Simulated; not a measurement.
# SbSeBr3: what a guessed cell relaxes into, part 2 of 2

The task: take a trial cell of SbSeBr3 to zero force and stress.

DFT PBE, scalar-relativistic, plane waves, PAW. Earlier steps stand in the parts before.

**4. Final relaxation**

The end of the coarse run is made exact in the group found at a tolerance of 0.06 Å and reduced to its primitive cell.

The input, input.yaml:

```yaml
crystal:
  lattice:
    - [5.5816719106, 0.0, 0.0]
    - [0.0, 5.5816719106, 0.0]
    - [0.0, 0.0, 5.5816719106]
  atoms:
    - { symbol: Sb, position: [0.5, 0.5, 0.5] }
    - { symbol: Se, position: [0.0, 0.0, 0.0] }
    - { symbol: Br, position: [0.0, 0.5, 0.5] }
    - { symbol: Br, position: [0.5, 0.0, 0.5] }
    - { symbol: Br, position: [0.5, 0.5, 0.0] }
basis:
  ecutwfc: 420
kpoints:
  mp_grid: { grid: [8, 8, 8] }
hamiltonian:
  xc: pbe
scf:
  occupations: { method: gaussian, width: 0.1 }
output:
  forces: true
  stress: true
  eigenvalues: true
relax:
  adjacent_minimum: "off"
  f_tol: 0.01
  max_steps: 80
  cell: { stress_tol: 0.05 }
```

The run is started by

```
$ dft run input.yaml --threads 1 --pin off --max-ram 2560MiB --backend cpu --events-out ev --progress --plain --runs-dir out
```

What it wrote:

```text
Warning: RAYON_NUM_THREADS=1 ignored (pool sized by the plan → 1); use --threads N
Engine: dft, aarch64-unknown-linux-gnu
Pseudopotentials: kind: paw
Pseudopotential: Sb, paw, valence charge 15, recommended cutoff 420 eV (normal), Sb.paw
Pseudopotential: Se, paw, valence charge 16, recommended cutoff 420 eV (normal), Se.paw
Pseudopotential: Br, paw, valence charge 7, recommended cutoff 420 eV (normal), Br.paw
Functional definition: PBE
  parameter kappa = 0.804
  parameter beta = 0.06672455060314922
  exchange = pbe_x(kappa = kappa, mu = beta*pi^2/3)
  correlation = pbe_c(beta = beta)
Crystal: 5 atoms, lattice volume = 173.897 Å³
Basis set: ecut = 420 eV, 3407 PW (Γ), exchange–correlation on 80×80×80 points (8 copies of the dense FFT grid, shifted against one another)
Bands: 32, of which v1, the nominal top of the filled ones, is band 26 counted from 1 (25 counted from 0)
Symmetry: 48 space group operations
Space group: Pm-3m (ITA 221), of the structure as read, at distance tolerance 5.6e-5 Å
k-points: 35 of 512
Non-local potential: Sb, projectors of the file, l = 0: 2, l = 1: 2, l = 2: 2, l = 3: 2
Non-local potential: Se, projectors of the file, l = 0: 2, l = 1: 2, l = 2: 3, l = 3: 1
Non-local potential: Br, projectors of the file, l = 0: 2, l = 1: 2, l = 2: 2
PAW form: soft (Blöchl's): semilocal exchange-correlation on the pseudo side does not see the compensation charge
PAW one-centre angular grid: Sb, 590 points (default); XC on 64 Gauss nodes
PAW one-centre angular grid: Se, 590 points (default); XC on 64 Gauss nodes
PAW one-centre angular grid: Br, 110 points (default); XC on 64 Gauss nodes
Initial density: superposition of atomic densities (neutral atoms: chi_scale 0, normalization atom), corrected by the library's trained network
Initial wavefunctions: pseudopotential atomic-orbital guess
Functional: x = pbe(κ = 0.804, μ = 0.2195149727645171), c = pbe(β = 0.06672455060314922)
SCF iter   1: F=—  HF=-20302.163780 eV  |F-HF|=—  |Δ(HF+E_count)|=         —  Δρ=2.33e-3  dr2=3.39e-2  ethr=1.77e-3  ⟨swp⟩=7.8  Hψ=5461  notcnv=0  defer=1
preconditioner: auto → LDOS  [metal: Δε(μ)=0.010 eV  Ē_g=9.282 eV  σ=0.100 eV  W_gap=0.06  n_scr=26 (ndim 8)  ℏωp=15.9 eV  f_vac=0.049  D(μ)=16.30/eV (n_scr^D=202)  β→1.0]
SCF iter   2: F=—  HF=-20302.159136 eV  |F-HF|=—  |Δ(HF+E_count)|=   4.64e-3  Δρ=5.82e-4  dr2=8.39e-4  ethr=6.53e-5  ⟨swp⟩=2.2  Hψ=1855  notcnv=0  defer=4
SCF iter   3: F=—  HF=-20302.159063 eV  |F-HF|=—  |Δ(HF+E_count)|=   7.30e-5  Δρ=1.58e-4  dr2=8.09e-5  ethr=1.61e-6  ⟨swp⟩=2.0  Hψ=2007  notcnv=0  defer=6
SCF iter   4: F=—  HF=-20302.158992 eV  |F-HF|=—  |Δ(HF+E_count)|=   7.06e-5  Δρ=6.05e-5  dr2=1.67e-5  ethr=1.56e-7  ⟨swp⟩=2.0  Hψ=1996  notcnv=0  defer=5
SCF iter   5: F=—  HF=-20302.158990 eV  |F-HF|=—  |Δ(HF+E_count)|=   1.76e-6  Δρ=3.49e-5  dr2=9.24e-6  ethr=3.21e-8  ⟨swp⟩=2.0  Hψ=1985  notcnv=0  defer=5
SCF iter   6: F=—  HF=-20302.158990 eV  |F-HF|=—  |Δ(HF+E_count)|=   3.82e-7  Δρ=2.08e-5  dr2=2.10e-6  ethr=1.78e-8  ⟨swp⟩=2.6  Hψ=1776  notcnv=0  defer=5
SCF iter   7: F=—  HF=-20302.158990 eV  |F-HF|=—  |Δ(HF+E_count)|=   4.06e-7  Δρ=1.36e-5  dr2=1.03e-6  ethr=4.05e-9  ⟨swp⟩=2.0  Hψ=1326  notcnv=0  defer=5
SCF iter   8: F=—  HF=-20302.158989 eV  |F-HF|=—  |Δ(HF+E_count)|=   1.61e-7  Δρ=6.66e-6  dr2=1.61e-7  ethr=1.99e-9  ⟨swp⟩=2.0  Hψ=1295  notcnv=0  defer=5
SCF iter   9: F=-20302.158989 eV  HF=-20302.158989 eV  |F-HF|=9.42e-9  |Δ(HF+E_count)|=   2.03e-8  Δρ=2.58e-6  dr2=2.55e-8  ethr=1.92e-10  ⟨swp⟩=10.1  Hψ=4769  notcnv=0
SCF 1 converged in 9 iterations: F = -20302.158989 eV  dr2 = 2.55e-8
relax step   1: F+E_penalty+E_count = -20302.15898938 eV  Δ(F+E_penalty+E_count) = +0.000e0 eV  max|allowed force component| = 1.384e-28 eV/Å  Δτ_max = 0.0000 Å  P = -0.078 GPa  Ω = 173.897 Å³  (9 SCF iters, dr2 threshold 1.00e-7 eV, accepted)
Crystal: 5 atoms, lattice volume = 173.552 Å³
Initial density: handed on by an earlier stage of this run
Initial wavefunctions: those handed on with the density
iter 1 solved again at ethr=3.94e-8 eV; its pass at ethr=3.10e-3 eV (dr2=2.05e-5 eV) is discarded
SCF iter   1: F=—  HF=-20302.159213 eV  |F-HF|=—  |Δ(HF+E_count)|=         —  Δρ=5.36e-5  dr2=1.39e-5  ethr=3.94e-8  ⟨swp⟩=3.0  Hψ=5896  notcnv=0
preconditioner: auto → LDOS  [metal: Δε(μ)=0.013 eV  Ē_g=9.276 eV  σ=0.100 eV  W_gap=0.07  n_scr=26 (ndim 8)  ℏωp=15.9 eV  f_vac=0.046  D(μ)=16.07/eV (n_scr^D=202)  β→1.0]
SCF iter   2: F=—  HF=-20302.159129 eV  |F-HF|=—  |Δ(HF+E_count)|=   8.44e-5  Δρ=3.77e-5  dr2=8.54e-6  ethr=2.68e-8  ⟨swp⟩=2.3  Hψ=1659  notcnv=0
SCF iter   3: F=—  HF=-20302.159128 eV  |F-HF|=—  |Δ(HF+E_count)|=   4.74e-7  Δρ=2.70e-5  dr2=4.54e-6  ethr=1.64e-8  ⟨swp⟩=1.0  Hψ=1120  notcnv=0
SCF iter   4: F=—  HF=-20302.159128 eV  |F-HF|=—  |Δ(HF+E_count)|=   5.45e-7  Δρ=1.87e-5  dr2=1.46e-6  ethr=8.73e-9  ⟨swp⟩=2.1  Hψ=1614  notcnv=0
SCF iter   5: F=—  HF=-20302.159128 eV  |F-HF|=—  |Δ(HF+E_count)|=   3.09e-7  Δρ=3.34e-6  dr2=3.23e-8  ethr=2.81e-9  ⟨swp⟩=2.0  Hψ=1788  notcnv=0
SCF iter   6: F=-20302.159128 eV  HF=-20302.159128 eV  |F-HF|=1.41e-9  |Δ(HF+E_count)|=   1.16e-8  Δρ=5.09e-7  dr2=7.05e-10  ethr=2.94e-11  ⟨swp⟩=6.0  Hψ=4800  notcnv=0
SCF 2 converged in 6 iterations: F = -20302.159128 eV  dr2 = 7.05e-10
relax step   2: F+E_penalty+E_count = -20302.15912755 eV  Δ(F+E_penalty+E_count) = -1.382e-4 eV  max|allowed force component| = 1.641e-29 eV/Å  Δτ_max = 0.0000 Å  P = -0.023 GPa  Ω = 173.552 Å³  energy of the carried Pulay correction = +2.940e-5 eV  (6 SCF iters, dr2 threshold 1.53e-8 eV, accepted)
Initial wavefunctions: pseudopotential atomic-orbital guess (no wavefunctions were taken with the density)
iter 1 solved again at ethr=7.20e-7 eV; its pass at ethr=3.10e-3 eV (dr2=3.75e-4 eV) is discarded
SCF iter   1: F=—  HF=-20302.159172 eV  |F-HF|=—  |Δ(HF+E_count)|=         —  Δρ=2.40e-6  dr2=6.81e-9  ethr=7.20e-7  ⟨swp⟩=3.3  Hψ=8388  notcnv=0
eigensolver tolerance schedule: the retry pair's looser diagonalisation over-reported the residual by 55029.58 of it (diagonalisation noise at an unbounded share of the residual, at the tolerance the schedule requests for it); recorded, not acted on — ethr = c·dr2/N_el stays at c = 1.0e-1
preconditioner: auto → LDOS  [metal: Δε(μ)=0.013 eV  Ē_g=9.277 eV  σ=0.100 eV  W_gap=0.07  n_scr=26 (ndim 8)  ℏωp=15.9 eV  f_vac=0.046  D(μ)=16.07/eV (n_scr^D=202)  β→1.0]
SCF iter   2: F=—  HF=-20302.159097 eV  |F-HF|=—  |Δ(HF+E_count)|=   7.56e-5  Δρ=3.13e-6  dr2=1.15e-8  ethr=1.31e-11  ⟨swp⟩=4.0  Hψ=3495  notcnv=0
SCF iter   3: F=—  HF=-20302.159097 eV  |F-HF|=—  |Δ(HF+E_count)|=   7.15e-9  Δρ=1.32e-6  dr2=2.22e-9  ethr=1.31e-11  ⟨swp⟩=2.0  Hψ=2019  notcnv=0
SCF iter   4: F=—  HF=-20302.159097 eV  |F-HF|=—  |Δ(HF+E_count)|=  6.77e-10  Δρ=7.27e-7  dr2=6.90e-10  ethr=4.26e-12  ⟨swp⟩=1.4  Hψ=1389  notcnv=0
SCF iter   5: F=—  HF=-20302.159097 eV  |F-HF|=—  |Δ(HF+E_count)|=  3.42e-10  Δρ=2.08e-7  dr2=6.94e-11  ethr=1.33e-12  ⟨swp⟩=2.8  Hψ=2010  notcnv=0
SCF iter   6: F=-20302.159097 eV  HF=-20302.159097 eV  |F-HF|=1.46e-11  |Δ(HF+E_count)|=  2.18e-11  Δρ=6.43e-8  dr2=1.48e-11  ethr=1.00e-12  ⟨swp⟩=6.5  Hψ=4663  notcnv=0
SCF 3 converged in 6 iterations: F = -20302.159097 eV  dr2 = 1.48e-11
relax step   3: F+E_penalty+E_count = -20302.15909668 eV  Δ(F+E_penalty+E_count) = +3.087e-5 eV  max|allowed force component| = 2.677e-29 eV/Å  Δτ_max = 0.0000 Å  P = -0.023 GPa  Ω = 173.552 Å³  stress off target by 2.27e-2 GPa  SCF on the basis re-selected at this cell (its energy is not comparable with the rows above)  (6 SCF iters)
basis re-selected at this cell: Δ(F+E_penalty+E_count) = +3.087e-5 eV, ΔP = +0.000 GPa vs the last step (what re-selecting the basis moved, of the pressure what is left beyond the Pulay correction that the steps carried, after the strain that the cell walked since its last selection, with what the two solves' SCF thresholds leave and, on support functions, any second-order correction that the steps lacked; it is no measure of the basis error at this ecutwfc). This SCF's stress stands 2.27e-2 GPa from its target on what of the cell is left free (relax.cell.stress_tol is 5.00e-2 GPa) and its largest allowed force component is 2.68e-29 eV/Å (relax.f_tol is 1.00e-2 eV/Å): within both
SCF converged after 6 iterations
Free energy (F): -20302.159097 eV
Harris-Foulkes:  -20302.159097 eV  (|F-HF|=1.46e-11)
Internal energy: -20302.078727 eV  (E = F + TS)
E sigma→0 (E₀):  -20302.118912 eV
Entropy (-TS):   -0.080370 eV (-16.074 meV/atom)
Fermi energy:    3.383610 eV
--- Per-component energies (eV) ---
  E_band       = -773.314897
  E_kinetic    = 717.485365
  E_local      = -5617.064224  (includes V_loc(G=0)·N_el)
  E_nonlocal   = -23.177952
  E_hartree    = 2477.223343
  E_xc         = -1029.695922
  E_vxc        = -496.424718  (∫ρ·V_xc dr)
  E_paw        = -13225.755723  (= ΣΔE_a)
  E_vpaw       = -308.579440  (= ΣTr[D̂ρ^β])
  E_aug_tail   = -0.000640  (compensation charges beyond the density's cutoff)
  E_ewald      = -3601.092974
  E_smearing   = -0.080370  (= −TS)
  E_closure    = 0.000000  (closes the sum)
  Σ components = -20302.159097   (vs F -20302.159097, Δ=0.00e0)
--- Forces (eV/Å), atoms counted from 1 ---
  atom   1  Sb     0.00000000     0.00000000    -0.00000000
  atom   2  Se     0.00000000     0.00000000    -0.00000000
  atom   3  Br     0.00000000    -0.00000000     0.00000000
  atom   4  Br     0.00000000    -0.00000000     0.00000000
  atom   5  Br    -0.00000000    -0.00000000     0.00000000
  max |Σ_I F_I| component: 3.44e-29 eV/Å
--- Stress (GPa, compression-positive) ---
       -0.022664       0.000000      -0.000000
        0.000000      -0.022664      -0.000000
       -0.000000      -0.000000      -0.022664
  P = ⅓ Tr σ = -0.0227 GPa (-0.227 kbar)
--- Band table (eV; the first three rows and the last of 35) ---
  k-point 0: bands = ["-43.4262", "-43.4262", "-43.4262", "-43.4262", "-43.4262", "-26.6571", "-26.6571", "-26.6426", "-26.6426", "-26.6426", "-12.0109", "-11.0598", "-11.0598", "-7.6284", "-4.6363", "-2.1648", "-2.1648", "-2.1648", "1.2028", "1.2028", "1.2028", "1.4161", "1.4161", "1.4161", "3.5233", "3.5233", "3.5233", "8.3970", "8.3970", "8.3970", "8.6900", "8.9898"]
  k-point 1: bands = ["-43.4262", "-43.4262", "-43.4262", "-43.4262", "-43.4262", "-26.6571", "-26.6570", "-26.6426", "-26.6426", "-26.6426", "-11.9830", "-11.0888", "-11.0594", "-7.6306", "-4.8474", "-2.1481", "-2.1481", "-1.7731", "1.1871", "1.1871", "1.2350", "1.3962", "1.3962", "1.3980", "3.4213", "3.4949", "3.4949", "7.7540", "8.2713", "8.2713", "8.9031", "9.0320"]
  k-point 2: bands = ["-43.4262", "-43.4262", "-43.4262", "-43.4262", "-43.4262", "-26.6571", "-26.6567", "-26.6427", "-26.6427", "-26.6426", "-11.9055", "-11.1691", "-11.0585", "-7.6354", "-5.2225", "-2.1065", "-2.1065", "-0.8898", "1.1166", "1.1166", "1.3273", "1.3552", "1.3823", "1.3823", "3.1865", "3.4269", "3.4269", "6.4072", "8.1171", "8.1171", "9.1450", "9.4337"]
  k-point 34: bands = ["-43.4262", "-43.4262", "-43.4262", "-43.4262", "-43.4262", "-26.6557", "-26.6557", "-26.6428", "-26.6428", "-26.6428", "-11.3209", "-11.3209", "-11.3209", "-7.6327", "-7.2441", "0.0658", "0.0658", "0.0658", "0.4841", "0.4841", "2.0151", "2.0151", "2.0151", "3.2226", "3.2226", "3.2226", "3.5649", "3.5668", "3.5668", "3.5668", "10.2079", "10.7390"]
--- Relaxed structure (2 steps of the walk, 2 accepted, 1 SCFs on fresh bases) ---
  F+E_penalty+E_count = -20302.15909668 eV   max|allowed force component| = 2.677e-29 eV/Å   (the final SCF, on the basis selected at the relaxed cell)
  cell:  # Å, volume = 173.5525 Å³
    - [5.577979599512316, -6.419766481290786e-35, -2.407412430484045e-35]
    - [8.024708101613482e-36, 5.577979599512316, 0.0]
    - [-2.407412430484045e-35, 0.0, 5.577979599512316]
  atoms:
    - { symbol: Sb, position: [0.5, 0.5, 0.5] }
    - { symbol: Se, position: [1.466442742380013e-35, -2.8034934780794367e-36, -1.078266722338245e-36] }
    - { symbol: Br, position: [-1.1213973912317748e-35, 0.5, 0.5] }
    - { symbol: Br, position: [0.5, -1.3658045149617766e-36, 0.5] }
    - { symbol: Br, position: [0.5, 0.5, -3.5942224077941486e-37] }
```

It took 34 s on 1 thread of Arm Neoverse V2, shared host; peak memory 0.5 GiB.

The steps of the relaxation:

| step | E - E(step 1) (eV/cell) | largest force component (eV/Å) | pressure (GPa) | volume (Å³) |
| --- | --- | --- | --- | --- |
| 1 | 0.0000 | 0.0000 | -0.08 | 173.90 |
| 2 | -0.0001 | 0.0000 | -0.02 | 173.55 |
| 3 | -0.0001 | 0.0000 | -0.02 | 173.55 |

Step 1 is the start. Step 3 repeats the geometry before it on a plane-wave basis chosen anew for that cell, so its energy need not be comparable with the rows above.

|  | before | after | change |
| --- | --- | --- | --- |
| a (Å) | 5.582 | 5.578 | -0.1 % |
| b (Å) | 5.582 | 5.578 | -0.1 % |
| c (Å) | 5.582 | 5.578 | -0.1 % |
| volume (Å³/atom) | 34.78 | 34.71 | -0.2 % |
| shortest distance (Å) | 2.791 | 2.789 | -0.1 % |
| space group (0.01 Å) | Pm-3m | Pm-3m | same |

The run keeps the 48 symmetry operations of the start, so it could not have lowered the symmetry.

**5. Changing settings: ecutwfc 500 eV, scf.algorithm direct_min**

The input, input.yaml:

```yaml
crystal:
  lattice:
    - [5.5779795995, 0.0, 0.0]
    - [0.0, 5.5779795995, 0.0]
    - [0.0, 0.0, 5.5779795995]
  atoms:
    - { symbol: Sb, position: [0.5, 0.5, 0.5] }
    - { symbol: Se, position: [0.0, 0.0, 0.0] }
    - { symbol: Br, position: [0.0, 0.5, 0.5] }
    - { symbol: Br, position: [0.5, 0.0, 0.5] }
    - { symbol: Br, position: [0.5, 0.5, 0.0] }
basis:
  ecutwfc: "500 eV"
kpoints:
  mp_grid: { grid: [8, 8, 8] }
hamiltonian:
  xc: pbe
scf:
  occupations: { method: gaussian, width: 0.1 }
  algorithm: direct_min
output:
  forces: true
  eigenvalues: true
  stress: true
```

The run is started by

```
$ dft run input.yaml --threads 1 --pin off --max-ram 2560MiB --backend cpu --events-out ev --progress --plain --runs-dir out
```

What it wrote:

```text
Warning: RAYON_NUM_THREADS=1 ignored (pool sized by the plan → 1); use --threads N
Engine: dft, aarch64-unknown-linux-gnu
Pseudopotentials: kind: paw
Pseudopotential: Sb, paw, valence charge 15, recommended cutoff 420 eV (normal), Sb.paw
Pseudopotential: Se, paw, valence charge 16, recommended cutoff 420 eV (normal), Se.paw
Pseudopotential: Br, paw, valence charge 7, recommended cutoff 420 eV (normal), Br.paw
Functional definition: PBE
  parameter kappa = 0.804
  parameter beta = 0.06672455060314922
  exchange = pbe_x(kappa = kappa, mu = beta*pi^2/3)
  correlation = pbe_c(beta = beta)
Crystal: 5 atoms, lattice volume = 173.552 Å³
Basis set: ecut = 500 eV, 4385 PW (Γ), exchange–correlation on 90×90×90 points (8 copies of the dense FFT grid, shifted against one another)
Bands: 32, of which v1, the nominal top of the filled ones, is band 26 counted from 1 (25 counted from 0)
Symmetry: 48 space group operations
Space group: Pm-3m (ITA 221), of the structure as read, at distance tolerance 5.6e-5 Å
k-points: 35 of 512
Non-local potential: Sb, projectors of the file, l = 0: 2, l = 1: 2, l = 2: 2, l = 3: 2
Non-local potential: Se, projectors of the file, l = 0: 2, l = 1: 2, l = 2: 3, l = 3: 1
Non-local potential: Br, projectors of the file, l = 0: 2, l = 1: 2, l = 2: 2
PAW form: soft (Blöchl's): semilocal exchange-correlation on the pseudo side does not see the compensation charge
PAW one-centre angular grid: Sb, 590 points (default); XC on 64 Gauss nodes
PAW one-centre angular grid: Se, 590 points (default); XC on 64 Gauss nodes
PAW one-centre angular grid: Br, 110 points (default); XC on 64 Gauss nodes
Initial density: superposition of atomic densities (neutral atoms: chi_scale 0, normalization atom), corrected by the library's trained network
Initial wavefunctions: pseudopotential atomic-orbital guess
Functional: x = pbe(κ = 0.804, μ = 0.2195149727645171), c = pbe(β = 0.06672455060314922)
SCF iter   1: F=—  HF=-20302.165909 eV  |F-HF|=—  |Δ(HF+E_count)|=         —  Δρ=2.14e-3  dr2=2.96e-2  ethr=1.77e-3  ⟨swp⟩=12.4  Hψ=4732  notcnv=2
preconditioner: auto → LDOS  [metal: Δε(μ)=0.010 eV  Ē_g=9.295 eV  σ=0.100 eV  W_gap=0.06  n_scr=26 (ndim 8)  ℏωp=15.9 eV  f_vac=0.044  D(μ)=16.25/eV (n_scr^D=202)  β→1.0]
SCF iter   2: F=—  HF=-20302.163955 eV  |F-HF|=—  |Δ(HF+E_count)|=   1.95e-3  Δρ=1.06e-3  dr2=5.13e-3  ethr=5.69e-5  ⟨swp⟩=4.3  Hψ=2723  notcnv=0  defer=59
iter 3 solved again at ethr=5.72e-7 eV; its pass at ethr=9.87e-6 eV (dr2=2.98e-4 eV) is discarded
SCF iter   3: F=—  HF=-20302.162616 eV  |F-HF|=—  |Δ(HF+E_count)|=   1.34e-3  Δρ=2.17e-4  dr2=2.85e-4  ethr=5.72e-7  ⟨swp⟩=4.1  Hψ=4643  notcnv=0  defer=7
SCF iter   4: F=—  HF=-20302.162575 eV  |F-HF|=—  |Δ(HF+E_count)|=   4.08e-5  Δρ=7.17e-5  dr2=2.01e-5  ethr=5.48e-7  ⟨swp⟩=2.1  Hψ=2094  notcnv=0  defer=3
SCF iter   5: F=—  HF=-20302.162568 eV  |F-HF|=—  |Δ(HF+E_count)|=   6.52e-6  Δρ=1.79e-5  dr2=2.04e-6  ethr=3.87e-8  ⟨swp⟩=3.0  Hψ=2162  notcnv=0  defer=2
SCF iter   6: F=-20302.162568 eV  HF=-20302.162568 eV  |F-HF|=2.15e-9  |Δ(HF+E_count)|=   2.14e-7  Δρ=7.51e-7  dr2=1.26e-9  ethr=3.93e-9  ⟨swp⟩=2.1  Hψ=2080  notcnv=0  defer=2
the search or the solves at the SCF's close seem to have found levels that the self-consistency loop had missed (the run counts 1). By its estimate they hold under 1e-12 electrons; where the run keeps them, the occupations were computed again with them
SCF 1 converged in 6 iterations: F = -20302.162568 eV  dr2 = 1.26e-9
  Residual-converged pass: ⟨swp⟩=4.0  Hψ=3722  notcnv=0  max |occ|·‖R‖ = 6.4e-6 eV (tolerance 6.7e-6 eV)  dr2=2.35e-9  dr2_onsite=6.21e-10  max |Δocc| = 5.3e-9
SCF converged after 6 iterations
Stability not checked: this state was not tested for a lower state beside it, because a direct minimisation reached the state, and no test of it is asked (direct_minimisation; see scf.lower_state_search)
Free energy (F): -20302.162568 eV
Harris-Foulkes:  -20302.162568 eV  (|F-HF|=2.15e-9)
Internal energy: -20302.082196 eV  (E = F + TS)
E sigma→0 (E₀):  -20302.122382 eV
Entropy (-TS):   -0.080372 eV (-16.074 meV/atom)
Fermi energy:    3.383621 eV
--- Per-component energies (eV) ---
  E_band       = -773.357441
  E_kinetic    = 717.425309
  E_local      = -5617.080288  (includes V_loc(G=0)·N_el)
  E_nonlocal   = -23.073172
  E_hartree    = 2477.235067
  E_xc         = -1029.670694
  E_vxc        = -496.400900  (∫ρ·V_xc dr)
  E_paw        = -13225.825233  (= ΣΔE_a)
  E_vpaw       = -308.698806  (= ΣTr[D̂ρ^β])
  E_aug_tail   = -0.000210  (compensation charges beyond the density's cutoff)
  E_ewald      = -3601.092974
  E_smearing   = -0.080372  (= −TS)
  E_closure    = -0.000000  (closes the sum)
  Σ components = -20302.162568   (vs F -20302.162568, Δ=0.00e0)
--- Forces (eV/Å), atoms counted from 1 ---
  atom   1  Sb     0.00000000     0.00000000    -0.00000000
  atom   2  Se     0.00000000    -0.00000000     0.00000000
  atom   3  Br     0.00000000     0.00000000     0.00000000
  atom   4  Br     0.00000000    -0.00000000    -0.00000000
  atom   5  Br     0.00000000     0.00000000     0.00000000
  max |Σ_I F_I| component: 7.44e-29 eV/Å
--- Stress (GPa, compression-positive) ---
       -0.024072       0.000000       0.000000
        0.000000      -0.024072       0.000000
        0.000000       0.000000      -0.024072
  P = ⅓ Tr σ = -0.0241 GPa (-0.241 kbar)
--- Band table (eV; the first three rows and the last of 35) ---
  k-point 0: bands = ["-43.4289", "-43.4289", "-43.4289", "-43.4289", "-43.4289", "-26.6584", "-26.6584", "-26.6439", "-26.6439", "-26.6439", "-12.0112", "-11.0602", "-11.0602", "-7.6283", "-4.6357", "-2.1649", "-2.1649", "-2.1649", "1.2027", "1.2027", "1.2027", "1.4160", "1.4160", "1.4160", "3.5233", "3.5233", "3.5233", "8.3970", "8.3970", "8.3970", "8.6899", "8.9898"]
  k-point 1: bands = ["-43.4289", "-43.4289", "-43.4289", "-43.4289", "-43.4289", "-26.6584", "-26.6583", "-26.6440", "-26.6440", "-26.6439", "-11.9832", "-11.0892", "-11.0598", "-7.6305", "-4.8469", "-2.1482", "-2.1482", "-1.7731", "1.1870", "1.1870", "1.2349", "1.3961", "1.3961", "1.3979", "3.4213", "3.4949", "3.4949", "7.7540", "8.2712", "8.2712", "8.9030", "9.0319"]
  k-point 2: bands = ["-43.4289", "-43.4289", "-43.4289", "-43.4289", "-43.4289", "-26.6584", "-26.6579", "-26.6440", "-26.6440", "-26.6439", "-11.9058", "-11.1695", "-11.0589", "-7.6353", "-5.2220", "-2.1065", "-2.1065", "-0.8898", "1.1165", "1.1165", "1.3272", "1.3551", "1.3822", "1.3822", "3.1865", "3.4269", "3.4269", "6.4072", "8.1171", "8.1171", "9.1449", "9.4336"]
  k-point 34: bands = ["-43.4289", "-43.4289", "-43.4289", "-43.4289", "-43.4289", "-26.6570", "-26.6570", "-26.6441", "-26.6441", "-26.6441", "-11.3212", "-11.3212", "-11.3212", "-7.6326", "-7.2436", "0.0658", "0.0658", "0.0658", "0.4840", "0.4840", "2.0150", "2.0150", "2.0150", "3.2226", "3.2226", "3.2226", "3.5651", "3.5669", "3.5669", "3.5669", "10.2079", "10.7389"]
```

Run time: 57 s. Hardware: 1 thread of Arm Neoverse V2, shared host; peak memory 0.79 GiB.

| run | ending | energy change | pressure (GPa) | gap (eV) | force (eV/Å) | cycles | time |
| --- | --- | --- | --- | --- | --- | --- | --- |
| step 4 | converged | 0 | 0.0 | 0.00 | 0.00 | - | 34 s |
| variant | converged | -0.7 meV/atom | 0.0 | 0.00 | 0.00 | 6 | 57 s |

Changing the cutoff and solver moves the energy by -0.7 meV/atom. More plane waves (500 against 420 eV) lower the energy, so the reference carries about that much basis error.

**6. Summary of results**

The summary covers parts 1 to 2. Changes of volume or cell count from the first structure of part 1.

| quantity | value |
| --- | --- |
| symmetry at the end (tolerance 0.05 Å) | space group Pm-3m (No. 221) |
| conventional cell | a = 5.578 Å, b = 5.578 Å, c = 5.578 Å, α = 90.00°, β = 90.00°, γ = 90.00° |
| volume | 34.71 Å³/atom |
| energy over the elements | +0.20 eV/atom |
| gap on the mesh | none (metal) |

The space group Pm-3m (No. 221) is kept, and the volume per atom grows by 1.0 % from the first guess. The formation energy is positive, so the separate elements lie lower. No finished test with a distortion of lower symmetry is shown, so the end may be a saddle point. The runs treat Sb without spin-orbit coupling.
